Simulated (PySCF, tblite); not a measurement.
# C₂H₇BF₂Si₂: geometry, infrared bands and NMR shifts

Aim: predict the infrared bands and NMR shifts of C₂H₇BF₂Si₂ (`FB(F)[SiH]1C[SiH2]C1`).

The runs use tblite 0.8.0 and PySCF 2.14.0, with density-fitted response routines of our own; the level of theory stands in each step. All values are computed, except where a source is named. Atoms count from 0, in the outputs and in this text.

**1. Starting geometry**

14 atoms, charge 0, multiplicity 1; geometry from: force field or distance geometry start.

Bonds of the start (Å): F0–B1 1.46, B1–F2 1.43, B1–Si3 1.94, Si3–C4 1.88, C4–Si5 1.88, Si5–C6 1.87, C6–Si3 1.86, Si3–H7 1.48, C4–H8 1.11, C4–H9 1.11, Si5–H10 1.47, Si5–H11 1.47, C6–H12 1.10, C6–H13 1.11.

**2. Geometry optimisation with GFN2-xTB**

Job settings and geometry (Å):

```
{"job": {"kind": "relax", "xc": "GFN2-xTB", "basis": "xTB"}, "charge": 0, "multiplicity": 1}
F      3.610500     0.366100    -0.255900
B      2.207200     0.763900    -0.235900
F      1.856700     2.144100    -0.381400
Si     0.831600    -0.574200     0.017300
C     -0.414000    -0.077600     1.328300
Si    -1.807600     0.108000     0.084400
C     -0.556400    -0.399500    -1.211100
H      1.303400    -1.963300     0.182700
H     -0.604200    -0.894000     2.048600
H     -0.156700     0.888800     1.805100
H     -2.856400    -0.903500     0.275800
H     -2.226000     1.505700    -0.068300
H     -0.371200     0.407700    -1.932200
H     -0.817500    -1.372800    -1.679700
```

The run is started by

```console
$ OMP_NUM_THREADS=1 python probes_run.py task.json out
```

One launch serves the whole session: the jobs run in the order shown.

Output:

```text
step      E/eV     max force
  0    -599.17417    3.551
  1    -599.63746    2.278
  2    -599.80285    2.160
  3    -599.87641    0.977
  4    -599.96445    0.816
  5    -599.98649    0.657
  6    -600.01334    0.271
  7    -600.02112    0.331
  8    -600.03013    0.325
  9    -600.03317    0.187
 10    -600.03495    0.111
 11    -600.03621    0.103
 12    -600.03757    0.126
 13    -600.03852    0.086
 14    -600.03910    0.055
 15    -600.03960    0.067
 16    -600.04022    0.091
 17    -600.04081    0.087
 18    -600.04126    0.067
 19    -600.04160    0.055
 20    -600.04188    0.045
 21    -600.04209    0.041
 22    -600.04224    0.030
 23    -600.04237    0.034
 24    -600.04257    0.054
 25    -600.04286    0.067
 26    -600.04325    0.057
 27    -600.04365    0.053
 28    -600.04403    0.048
 29    -600.04439    0.058
 30    -600.04466    0.049
 31    -600.04481    0.027
 32    -600.04489    0.018
 33    -600.04497    0.033
 34    -600.04504    0.033
 35    -600.04509    0.019
 36    -600.04511    0.009
```

Step by step: (not every step is listed)

```tsv
step	energy from step 0 (eV)	largest force (eV/Å)
0	0.0000	3.5512
1	-0.4633	2.2782
2	-0.6287	2.1605
3	-0.7022	0.9773
4	-0.7903	0.8164
5	-0.8123	0.6569
6	-0.8392	0.2706
7	-0.8469	0.3308
8	-0.8560	0.3250
10	-0.8608	0.1112
12	-0.8634	0.1263
14	-0.8649	0.0553
16	-0.8660	0.0911
18	-0.8671	0.0674
20	-0.8677	0.0446
22	-0.8681	0.0297
24	-0.8684	0.0542
26	-0.8691	0.0574
28	-0.8699	0.0476
30	-0.8705	0.0488
31	-0.8706	0.0269
32	-0.8707	0.0185
33	-0.8708	0.0326
34	-0.8709	0.0330
35	-0.8709	0.0192
36	-0.8709	0.0086
```

Distances of close pairs at the start and the end, largest changes first:

```tsv
bond	before (Å)	after (Å)	change (Å)
F0–B1	1.459	1.322	-0.137
B1–F2	1.431	1.322	-0.110
Si3–C6	1.862	1.929	+0.067
Si3–C4	1.875	1.930	+0.054
Si5–C6	1.871	1.918	+0.047
C4–Si5	1.877	1.918	+0.041
B1–Si3	1.936	1.970	+0.034
C6–H13	1.111	1.086	-0.026
```

The next job starts from the end point, and lists it.

**3. Vibrational analysis with GFN2-xTB**

Job settings and geometry (Å):

```
{"job": {"kind": "ir", "xc": "GFN2-xTB", "basis": "xTB"}, "charge": 0, "multiplicity": 1}
F      3.589565     0.488552    -0.271818
B      2.300592     0.779697    -0.233879
F      2.087018     2.075112    -0.387720
Si     0.863097    -0.542790     0.019053
C     -0.426871    -0.084327     1.378829
Si    -1.835187     0.104693     0.090024
C     -0.577412    -0.423095    -1.258429
H      1.341243    -1.929435     0.169088
H     -0.596991    -0.872223     2.106430
H     -0.205321     0.816777     1.945332
H     -2.954086    -0.821960     0.272605
H     -2.336222     1.472176    -0.056738
H     -0.433741     0.302662    -2.054824
H     -0.816360    -1.366310    -1.740119
```

Output:

```text
mode    cm-1     km/mol
  1      18.5      0.03
  2      33.0      0.36
  3      90.7      2.89
  4     117.1      1.32
  5     226.6      0.14
  6     329.2     17.85
  7     391.2     13.86
  8     409.6     31.18
  9     434.1     26.42
 10     484.0      0.01
 11     551.7      9.41
 12     574.7     21.29
 13     595.4     47.52
 14     621.7     18.74
 15     625.5     61.25
 16     680.8      3.76
 17     694.0    141.43
 18     716.1    278.88
 19     745.5    136.09
 20     755.3    326.13
 21     785.4    109.75
 22     914.3      5.23
 23     951.6      1.93
 24    1072.5     79.47
 25    1086.7      0.01
 26    1214.5    289.23
 27    1226.3    248.23
 28    1460.9      6.05
 29    1461.2      0.40
 30    2175.7    375.55
 31    2241.1    529.58
 32    2252.0    232.79
 33    3005.7     13.42
 34    3008.4     41.72
 35    3023.3     18.23
 36    3025.0     19.01
```

Hardware: 1 thread of Intel Xeon at 2.50GHz, shared host.

The strongest bands and the atoms that carry them (share of the mass-weighted mode):

```tsv
cm⁻¹	km/mol	atoms
694	141.4	C6 23 %, C4 21 %, Si3 17 %, Si5 14 %
716	278.9	C4 16 %, C6 16 %, H7 13 %, H9 12 %
755	326.1	C6 20 %, Si5 20 %, C4 18 %, Si3 15 %
1214	289.2	B1 71 %, F2 15 %, F0 14 %
1226	248.2	B1 69 %, F0 15 %, F2 14 %
2176	375.6	H7 96 %
2241	529.6	H10 64 %, H11 31 %
2252	232.8	H11 66 %, H10 32 %
```

**4. NMR shieldings: PBE0/pcSseg-1**

Same as in step 3 but for these lines:

```diff
@@ -1,2 +1,2 @@
-{"job": {"kind": "ir", "xc": "GFN2-xTB", "basis": "xTB"}, "charge": 0, "multiplicity": 1}
+{"job": {"kind": "nmr", "xc": "PBE0", "basis": "pcSseg-1"}, "charge": 0, "multiplicity": 1}
 F      3.589565     0.488552    -0.271818
```

Level: GIAO PBE0/pcSseg-1 NMR shielding, non-relativistic, gas phase.

Output:

```text
coarse grid: 13024 points
cycle   1  E = -883.2889811382  dE =  6.104e-01  |g| = 7.511e-01  |ddm| = 3.441e+00
cycle   2  E = -883.1737119809  dE =  1.153e-01  |g| = 1.085e+00  |ddm| = 1.231e+00
cycle   3  E = -883.3997944120  dE = -2.261e-01  |g| = 3.994e-02  |ddm| = 7.865e-01
cycle   4  E = -883.4000534256  dE = -2.590e-04  |g| = 2.307e-02  |ddm| = 5.983e-02
cycle   5  E = -883.4001486150  dE = -9.519e-05  |g| = 7.208e-03  |ddm| = 1.997e-02
cycle   6  E = -883.4001584892  dE = -9.874e-06  |g| = 1.435e-03  |ddm| = 6.899e-03
final grid: 118288 points
cycle   7  E = -883.4479974947  dE = -5.130e-05  |g| = 6.471e-03  |ddm| = 1.994e-02
cycle   8  E = -883.4479898564  dE =  7.638e-06  |g| = 8.448e-03  |ddm| = 1.246e-02
cycle   9  E = -883.4480069621  dE = -1.711e-05  |g| = 5.194e-04  |ddm| = 7.489e-03
cycle  10  E = -883.4480070244  dE = -6.230e-08  |g| = 1.213e-04  |ddm| = 7.236e-04
cycle  11  E = -883.4480070269  dE = -2.458e-09  |g| = 5.915e-05  |ddm| = 1.592e-04
cycle  12  E = -883.4480070275  dE = -6.041e-10  |g| = 1.760e-05  |ddm| = 5.561e-05
converged SCF energy = -883.4480070275

GIAO shielding tensors (ppm)
atom      isotropic    diamagn.    paramagn.     s11        s22        s33       span
  0 F      198.834     465.635    -266.801     -8.171    255.574    349.100    357.271
  1 B       70.834     195.976    -125.142     44.017     83.338     85.148     41.131
  2 F      204.003     468.787    -264.784    -10.707    266.268    356.447    367.154
  3 Si     393.220     881.447    -488.227    359.581    390.393    429.685     70.104
  4 C      194.835     257.977     -63.142    179.045    202.121    203.339     24.294
  5 Si     372.017     880.304    -508.287    331.766    354.088    430.197     98.431
  6 C      194.906     257.986     -63.080    179.136    202.196    203.386     24.251
  7 H       26.809      29.496      -2.687     24.130     24.580     31.716      7.586
  8 H       31.102      30.936       0.166     27.357     27.537     38.412     11.055
  9 H       31.276      31.730      -0.454     27.246     28.407     38.176     10.930
 10 H       26.616      29.224      -2.608     23.411     24.567     31.869      8.458
 11 H       26.596      29.415      -2.819     23.792     24.553     31.442      7.649
 12 H       31.284      31.735      -0.450     27.251     28.415     38.186     10.935
 13 H       31.108      30.941       0.167     27.361     27.543     38.421     11.060
```

Run time: 91 s. Hardware: 1 thread of Intel Xeon at 2.50GHz, shared host; peak memory 0.75 GiB.

The references, computed at this level on geometries of the same kind, shield at (ppm): ¹H TMS 31.72, ¹³C TMS 186.9, ²⁹Si TMS 349.2, ¹⁹F CFCl3 170.9, ¹¹B BF3·OEt2 100.1. Their shielding less the atom's gives the shift. The references are single molecules in the gas phase. Atoms listed in one row are averaged.

```tsv
atoms	environment	σ (ppm)	δ (ppm)	δ scaled to CDCl3
C4, C6	sp3 CH2 bonded to 2 Si	194.9	-7.9	-9.7
H11	hydrogen on a silicon bonded to 2 C, in a 4-membered ring	26.60	5.12	–
H10	hydrogen on a silicon bonded to 2 C, in a 4-membered ring	26.62	5.10	–
H7	hydrogen on a silicon bonded to 2 C, B, in a 4-membered ring	26.81	4.91	–
H8, H13	hydrogen on an sp3 CH2 bonded to 2 Si	31.11	0.61	0.68
H9, H12	hydrogen on an sp3 CH2 bonded to 2 Si	31.28	0.44	0.52
F0, F2	fluorine bonded to B	201.4	-30.5	–
B1	boron bonded to 2 F, Si	70.8	29.2	–
Si5	silicon bonded to 2 C, 2 H, in a 4-membered ring	372.0	-22.9	–
Si3	silicon bonded to 2 C, B, H, in a 4-membered ring	393.2	-44.1	–
```

The scaled column applies a straight-line fit of computed shieldings to shifts measured in CDCl3, and one for carbons that bear F (root-mean-square error 0.16 ppm for H, 1.9 ppm for C).

The run also stored atomic charges by several schemes (e):

```tsv
atoms	Mulliken	IAO	Hirshfeld	ESP fit
F0, F2	-0.28	-0.30	-0.14	-0.27
B1	0.54	0.48	0.23	0.58
Si3	0.55	0.70	0.30	0.21
C4, C6	-0.83	-0.82	-0.25	-0.41
Si5	0.68	0.77	0.35	0.48
```

Mayer bond orders: F0–B1 1.11, B1–F2 1.09, B1–Si3 0.96, Si3–C4 0.91, C4–Si5 0.91, Si5–C6 0.91, C6–Si3 0.91.

Ring of atoms Si3, C4, Si5, C6: NICS(0) 1.7, NICS(1) -0.3, NICS(1)zz 6.7 ppm.

Orbitals, density, ELF and potential are computed afterwards from the orbital file.

Frontier orbitals at PBE0/pcSseg-1, with the share of their density that lies nearest to each atom:

```tsv
orbital	energy (eV)	lies on
HOMO	-7.94	C4, C6 about 19 % each; Si3, Si5 about 11 % each; H10 8 %
LUMO	-1.49	B1 38 %; Si3 15 %; F0, F2 about 7 % each
```

ELF in a plane through or near 4 of the atoms.

Ten even steps from '0' (0.00) to '9' (1.00):
```
0000000000000000000000000000
0000000000000000000000000000
0000000000000000000000000000
0000000000000000000000000000
0000000000001232110000000000
0000000000002576531000000000
0000000000013632642000000000
0000232113336725774235300000
0002577638943888953899960000
0003774729921144301999981000
0003774728921144311999981000
0002677538943888953999950000
0000232113336713774235400000
0000000000013632642000000000
0000000000002576531000000000
0000000000001232110000000000
0000000000000000000000000000
0000000000000000000000000000
0000000000000000000000000000
0000000000000000000000000000
```
The map spans 12.5 Å across and 9.2 Å up, centred on the molecule. Atoms in the plane (x, y in Å): F0 (-3.6, 0.0), C4 (0.5, 1.3), C6 (0.5, -1.3), H10 (3.1, 0.0).

On the surface of density 0.002 e/bohr³ the electrostatic potential runs from -0.71 V near F0 to 1.70 V near B1.

**5. Summary of results**

```
                                   quantity                             value
  strongest single infrared mode (GFN2-xTB)             2241 cm⁻¹, 530 km/mol
               zero-point energy (GFN2-xTB)                     54.3 kcal/mol
     ¹³C shifts against TMS (PBE0/pcSseg-1)                          -7.9 ppm
      ¹H shifts against TMS (PBE0/pcSseg-1)  5.12, 5.10, 4.91, 0.61, 0.44 ppm
   ¹⁹F shifts against CFCl3 (PBE0/pcSseg-1)                         -30.5 ppm
¹¹B shifts against BF3·OEt2 (PBE0/pcSseg-1)                          29.2 ppm
    ²⁹Si shifts against TMS (PBE0/pcSseg-1)                  -22.9, -44.1 ppm
      surface potential, least and greatest                -0.71 V and 1.70 V
```

In words: Over 36 steps the energy fell by 0.871 eV; of the bonded pairs, F0–B1 changed most, 1.459 to 1.322 Å. All 36 modes are real, so the xTB geometry is a minimum. The strongest single mode, at 2241 cm⁻¹, moves mainly H10. GFN2-xTB is a fitted tight-binding method: band positions and strengths are rough. Its intensities can rank the bands wrongly. At PBE0/pcSseg-1: The largest span, 362 ppm, is at F0, F2, where the paramagnetic term is -266 ppm. At PBE0/pcSseg-1, counted by nearest atom on the grid, the HOMO lies on C4, C6 about 19 % each; Si3, Si5 about 11 % each, the LUMO on B1 38 %; Si3 15 %.
